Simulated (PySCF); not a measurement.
**C3H10Ge (GeHMe3) at 6 levels**

Aim: a comparison of 6 runs (HF/STO-3G, HF/pcseg-1, B3LYP/6-31G*, PBE0/def2-SVP, B3LYP/def2-SVPD) of C3H10Ge (GeHMe3). 

Program for the calculation: PySCF 2.14.0.

## 1. The system as given

C3H10Ge has 14 atoms, charge 0, and is taken as a singlet. As SMILES, `[H][Ge]([CH3])([CH3])[CH3]`. Geometry: a GFN2-xTB relaxation, a rough one for these elements and not checked as a minimum.

Bond lengths: Ge1–C3 1.978 Å, Ge1–C7 1.978 Å, Ge1–C11 1.978 Å, Ge1–H2 1.518 Å, C3–H4 1.086 Å, C3–H5 1.087 Å, C3–H6 1.086 Å, C7–H8 1.086 Å, C7–H9 1.087 Å, C7–H10 1.086 Å, C11–H12 1.086 Å, C11–H13 1.087 Å, C11–H14 1.087 Å. Some angles: C3–Ge1–C7 110.2°, C3–Ge1–C11 110.3°, C7–Ge1–C11 110.4°, Ge1–C3–H4 111.2°, Ge1–C3–H5 110.1°, Ge1–C3–H6 111.2°, H2–Ge1–C3 108.7°, H2–Ge1–C7 108.7°, H2–Ge1–C11 108.6°, Ge1–C7–H8 111.1°.

## 2. Energy and forces at HF/STO-3G (run 1)

Input file run.py:

```python
import pyscf.grad
from pyscf import gto

mol = gto.Mole()
mol.atom = '''
Ge       0.002600       0.002560       0.516150
H        0.011370       0.009690       2.033950
C        1.872920       0.007150      -0.128240
H        2.419710       0.860940       0.260610
H        1.894410       0.059200      -1.213930
H        2.395120      -0.895220       0.176040
C       -0.943620       1.619500      -0.118570
H       -1.973880       1.630390       0.225260
H       -0.950600       1.647260      -1.205080
H       -0.459060       2.523410       0.238760
C       -0.930920      -1.628100      -0.102420
H       -1.967320      -1.633190       0.223600
H       -0.452080      -2.524580       0.282000
H       -0.918640      -1.679010      -1.188130
'''
mol.verbose = 4
mol.charge = 0
mol.basis = 'sto-3g'
mol.max_memory = 1860
mol.build()

myscf = mol.RHF()
myscf.conv_tol = 1e-10
myscf.kernel()
if not myscf.converged:
    myscf = myscf.newton().run(myscf.mo_coeff, myscf.mo_occ)

e_final = myscf.e_tot
print('E(%s) = %.9f' % ('HF', e_final))
grad = myscf.Gradients().kernel()
dip = myscf.dip_moment()
pop, q = myscf.mulliken_pop()
```

On the command line:

```console
$ OMP_NUM_THREADS=1 python run.py
```

The log of the run:

```text
PySCF version 2.14.0

[... 62 lines left out ...]
converged SCF energy = -2169.8516337194
[... 12 lines left out ...]
Dipole moment(X, Y, Z, Debye): -0.00281,  0.00075, -0.06038
[... 19 lines left out ...]
pop of  1 H 1s            1.14795
pop of  2 C 1s            1.99218
pop of  2 C 2s            1.23080
pop of  2 C 2px           1.09442
pop of  2 C 2py           1.00706
pop of  2 C 2pz           1.01820
pop of  3 H 1s            0.94833
pop of  4 H 1s            0.95021
pop of  5 H 1s            0.94838
pop of  6 C 1s            1.99218
pop of  6 C 2s            1.23078
pop of  6 C 2px           1.02945
pop of  6 C 2py           1.07237
pop of  6 C 2pz           1.01788
pop of  7 H 1s            0.94841
pop of  8 H 1s            0.95010
pop of  9 H 1s            0.94829
pop of  10 C 1s           1.99218
pop of  10 C 2s           1.23095
pop of  10 C 2px          1.02872
pop of  10 C 2py          1.07332
pop of  10 C 2pz          1.01724
pop of  11 H 1s           0.94852
pop of  12 H 1s           0.94846
pop of  13 H 1s           0.95013
 ** Mulliken atomic charges  **
charge of    0Ge =      0.71653
charge of    1H =     -0.14795
charge of    2C =     -0.34267
charge of    3H =      0.05167
charge of    4H =      0.04979
charge of    5H =      0.05162
charge of    6C =     -0.34266
charge of    7H =      0.05159
charge of    8H =      0.04990
charge of    9H =      0.05171
charge of   10C =     -0.34241
charge of   11H =      0.05148
charge of   12H =      0.05154
charge of   13H =      0.04987
```

Run time: 6 s. Hardware: 1 thread of Intel Xeon at 2.70GHz, shared host; peak memory 0.12 GiB.

## 3. Energy and gradient at HF/pcseg-1 (run 2)

Input file job.py:

```python
from pyscf import gto, scf

mol = gto.M(
    atom='''
Ge     0.002600     0.002560     0.516150
H      0.011370     0.009690     2.033950
C      1.872920     0.007150    -0.128240
H      2.419710     0.860940     0.260610
H      1.894410     0.059200    -1.213930
H      2.395120    -0.895220     0.176040
C     -0.943620     1.619500    -0.118570
H     -1.973880     1.630390     0.225260
H     -0.950600     1.647260    -1.205080
H     -0.459060     2.523410     0.238760
C     -0.930920    -1.628100    -0.102420
H     -1.967320    -1.633190     0.223600
H     -0.452080    -2.524580     0.282000
H     -0.918640    -1.679010    -1.188130
''',
    charge=0,
    verbose=3,
    max_memory=1860,
    basis='pcseg-1',
)

mf = scf.RHF(mol)
mf.conv_tol = 1e-10
mf.kernel()
if not mf.converged:
    mf = mf.newton().run(mf.mo_coeff, mf.mo_occ)

energy = mf.e_tot
print('E = %.10f Eh' % energy)
grad = mf.nuc_grad_method().kernel()
mf.analyze()
```

On the command line:

```console
$ OMP_NUM_THREADS=1 python job.py
```

The log of the run:

```text
converged SCF energy = -2194.49502957612
[... 18 lines left out ...]
MO #9   energy= -7.15463241052753  occ= 2
[... 9 lines left out ...]
MO #19  energy= -0.92334005966968  occ= 2
[... 9 lines left out ...]
MO #29  energy= -0.414770656226969 occ= 2
[... 9 lines left out ...]
MO #39  energy= 0.259026937898682  occ= 0
[... 9 lines left out ...]
MO #49  energy= 0.556217244602044  occ= 0
[... 9 lines left out ...]
MO #59  energy= 0.75491380619801   occ= 0
[... 9 lines left out ...]
MO #69  energy= 1.02493700282005   occ= 0
[... 9 lines left out ...]
MO #79  energy= 1.79773245448406   occ= 0
[... 9 lines left out ...]
MO #89  energy= 2.25225713383634   occ= 0
[... 9 lines left out ...]
MO #99  energy= 2.57214501404197   occ= 0
[... 9 lines left out ...]
MO #109 energy= 3.03011157007386   occ= 0
[... 9 lines left out ...]
MO #119 energy= 3.63252114277043   occ= 0
[... 15 lines left out ...]
Dipole moment(X, Y, Z, Debye): -0.00395,  0.00005, -0.39951
```

Wall time 30 s (1 thread of Intel Xeon at 2.70GHz, shared host); peak memory 0.32 GiB.

Run 3 isn't shown in full; the table further down has it.

## 4. Energy and gradient at B3LYP/6-31G(d) (Cartesian functions) (run 4)

Input file calc.py:

```python
import pyscf.grad
from pyscf import gto, dft

mol = gto.M(
    atom='''
Ge     0.002600     0.002560     0.516150
H      0.011370     0.009690     2.033950
C      1.872920     0.007150    -0.128240
H      2.419710     0.860940     0.260610
H      1.894410     0.059200    -1.213930
H      2.395120    -0.895220     0.176040
C     -0.943620     1.619500    -0.118570
H     -1.973880     1.630390     0.225260
H     -0.950600     1.647260    -1.205080
H     -0.459060     2.523410     0.238760
C     -0.930920    -1.628100    -0.102420
H     -1.967320    -1.633190     0.223600
H     -0.452080    -2.524580     0.282000
H     -0.918640    -1.679010    -1.188130
''',
    max_memory=1860,
    charge=0,
    basis='6-31g*',
    cart=True,
    verbose=3,
)

mf = dft.RKS(mol)
mf.xc = 'b3lyp'
mf.conv_tol = 1e-10
mf.grids.level = 5
mf.kernel()
if not mf.converged:
    mf = mf.newton().run(mf.mo_coeff, mf.mo_occ)

etot = mf.e_tot
print(f'total energy: {etot:.8f} hartree')
grad = mf.Gradients().kernel()
mf.analyze()
```

On the command line:

```console
$ OMP_NUM_THREADS=1 python calc.py
```

The log of the run:

```text
converged SCF energy = -2197.12085244186
[... 10 lines left out ...]
MO #1   energy= -398.724269399338  occ= 2
[... 8 lines left out ...]
MO #10  energy= -4.37683929664594  occ= 2
[... 8 lines left out ...]
MO #19  energy= -0.673672234172789 occ= 2
[... 8 lines left out ...]
MO #28  energy= -0.299937040656215 occ= 2
[... 8 lines left out ...]
MO #37  energy= 0.148522943144561  occ= 0
[... 8 lines left out ...]
MO #46  energy= 0.321704293907033  occ= 0
[... 8 lines left out ...]
MO #55  energy= 0.699615206284825  occ= 0
[... 8 lines left out ...]
MO #64  energy= 0.91701405769984   occ= 0
[... 8 lines left out ...]
MO #73  energy= 1.23082848463634   occ= 0
[... 8 lines left out ...]
MO #82  energy= 2.05295742808312   occ= 0
[... 8 lines left out ...]
MO #91  energy= 3.46465331117618   occ= 0
[... 8 lines left out ...]
MO #100 energy= 86.7781941365639   occ= 0
[... 15 lines left out ...]
Dipole moment(X, Y, Z, Debye): -0.00414, -0.00051, -0.52915
```

It took 60 s on 1 thread of Intel Xeon at 2.70GHz, shared host; peak memory 1 GiB.

Run 5 isn't shown in full; the table further down has it.

## 5. Energy and forces at B3LYP/def2-SVPD (run 6)

Input file input.py:

```python
from pyscf import gto, dft

mol = gto.Mole()
mol.atom = [
    ('Ge', (0.002600, 0.002560, 0.516150)),
    ('H', (0.011370, 0.009690, 2.033950)),
    ('C', (1.872920, 0.007150, -0.128240)),
    ('H', (2.419710, 0.860940, 0.260610)),
    ('H', (1.894410, 0.059200, -1.213930)),
    ('H', (2.395120, -0.895220, 0.176040)),
    ('C', (-0.943620, 1.619500, -0.118570)),
    ('H', (-1.973880, 1.630390, 0.225260)),
    ('H', (-0.950600, 1.647260, -1.205080)),
    ('H', (-0.459060, 2.523410, 0.238760)),
    ('C', (-0.930920, -1.628100, -0.102420)),
    ('H', (-1.967320, -1.633190, 0.223600)),
    ('H', (-0.452080, -2.524580, 0.282000)),
    ('H', (-0.918640, -1.679010, -1.188130)),
]
mol.verbose = 4
mol.charge = 0
mol.max_memory = 1860
mol.basis = 'def2-svpd'
mol.spin = 0
mol.build()

myscf = dft.RKS(mol, xc='b3lyp')
myscf.conv_tol = 1e-10
myscf.grids.level = 5
myscf.kernel()
if not myscf.converged:
    myscf = myscf.newton().run(myscf.mo_coeff, myscf.mo_occ)

etot = myscf.e_tot
print('E = %.10f Eh' % etot)
grad = myscf.nuc_grad_method().kernel()
dip = myscf.dip_moment()
pop, q = myscf.mulliken_pop()
```

On the command line:

```console
$ OMP_NUM_THREADS=1 python input.py
```

The log of the run:

```text
PySCF version 2.14.0

[... 80 lines left out ...]
converged SCF energy = -2197.06376864518
[... 13 lines left out ...]
Dipole moment(X, Y, Z, Debye): -0.00410, -0.00054, -0.46123
[... 154 lines left out ...]
pop of  10 C 4dx2-y2     -0.02196
pop of  11 H 1s           0.75807
pop of  11 H 2s           0.34158
pop of  11 H 2px          0.01345
pop of  11 H 2py          0.00593
pop of  11 H 2pz          0.00620
pop of  11 H 3px          0.04057
pop of  11 H 3py          0.02190
pop of  11 H 3pz          0.01738
pop of  12 H 1s           0.75777
pop of  12 H 2s           0.33947
pop of  12 H 2px          0.00735
pop of  12 H 2py          0.01170
pop of  12 H 2pz          0.00653
pop of  12 H 3px          0.02101
pop of  12 H 3py          0.04357
pop of  12 H 3pz          0.01513
pop of  13 H 1s           0.75967
pop of  13 H 2s           0.30446
pop of  13 H 2px          0.00548
pop of  13 H 2py          0.00594
pop of  13 H 2pz          0.01409
pop of  13 H 3px          0.01346
pop of  13 H 3py          0.00911
pop of  13 H 3pz          0.04423
 ** Mulliken atomic charges  **
charge of    0Ge =      0.23038
charge of    1H =      0.12877
charge of    2C =      0.44933
charge of    3H =     -0.20544
charge of    4H =     -0.15959
charge of    5H =     -0.20636
charge of    6C =      0.45026
charge of    7H =     -0.20444
charge of    8H =     -0.15998
charge of    9H =     -0.20605
charge of   10C =      0.44719
charge of   11H =     -0.20509
charge of   12H =     -0.20254
charge of   13H =     -0.15644
```

Wall time 2.4 min (1 thread of Intel Xeon at 2.70GHz, shared host); peak memory 2.4 GiB.

## 6. All runs side by side

| run | level | integration grid | Cartesian functions | energy (Eh) | dipole moment (D) | HOMO energy (eV) | LUMO energy (eV) | wall time |
| --- | --- | --- | --- | --- | --- | --- | --- | --- |
| 1 | HF/STO-3G | – | no | -2169.851634 | 0.06 | -9.78 | 12.79 | 6 s |
| 2 | HF/pcseg-1 | – | no | -2194.495030 | 0.40 | -11.28 | 4.00 | 30 s |
| 3 | B3LYP/6-31G* (spherical functions) | 5 | no | -2197.113258 | 0.53 | -7.79 | 1.94 | 62 s |
| 4 | B3LYP/6-31G* (Cartesian functions) | 5 | yes | -2197.120852 | 0.53 | -7.80 | 1.92 | 60 s |
| 5 | PBE0/def2-SVP | 5 | no | -2196.591356 | 0.52 | -8.25 | 1.69 | 64 s |
| 6 | B3LYP/def2-SVPD | 5 | no | -2197.063769 | 0.46 | -8.09 | 0.30 | 2.4 min |

## 7. What came out

| quantity | value |
| --- | --- |
| run 6: total energy | -2197.06377 Eh |
| run 6: dipole moment | 0.46 D |
| run 6: HOMO energy | -8.09 eV |
| run 6: LUMO energy | 0.30 eV |
| run 6: HOMO–LUMO gap | 8.39 eV |
| run 6: largest force on an atom | 0.566 eV/Å |

**Reading.** The dipole moment (its size) runs from 0.06 D (HF/STO-3G) to 0.53 D (B3LYP/6-31G*). The two ends differ in method and basis. The HOMO–LUMO gap runs from 8.39 eV (B3LYP/def2-SVPD) to 22.57 eV (HF/STO-3G). Totals of different functionals can't be ranked against each other. In run 1 the basis is minimal, so the values are rough. All runs together took 6.2 min, the longest 2.4 min.
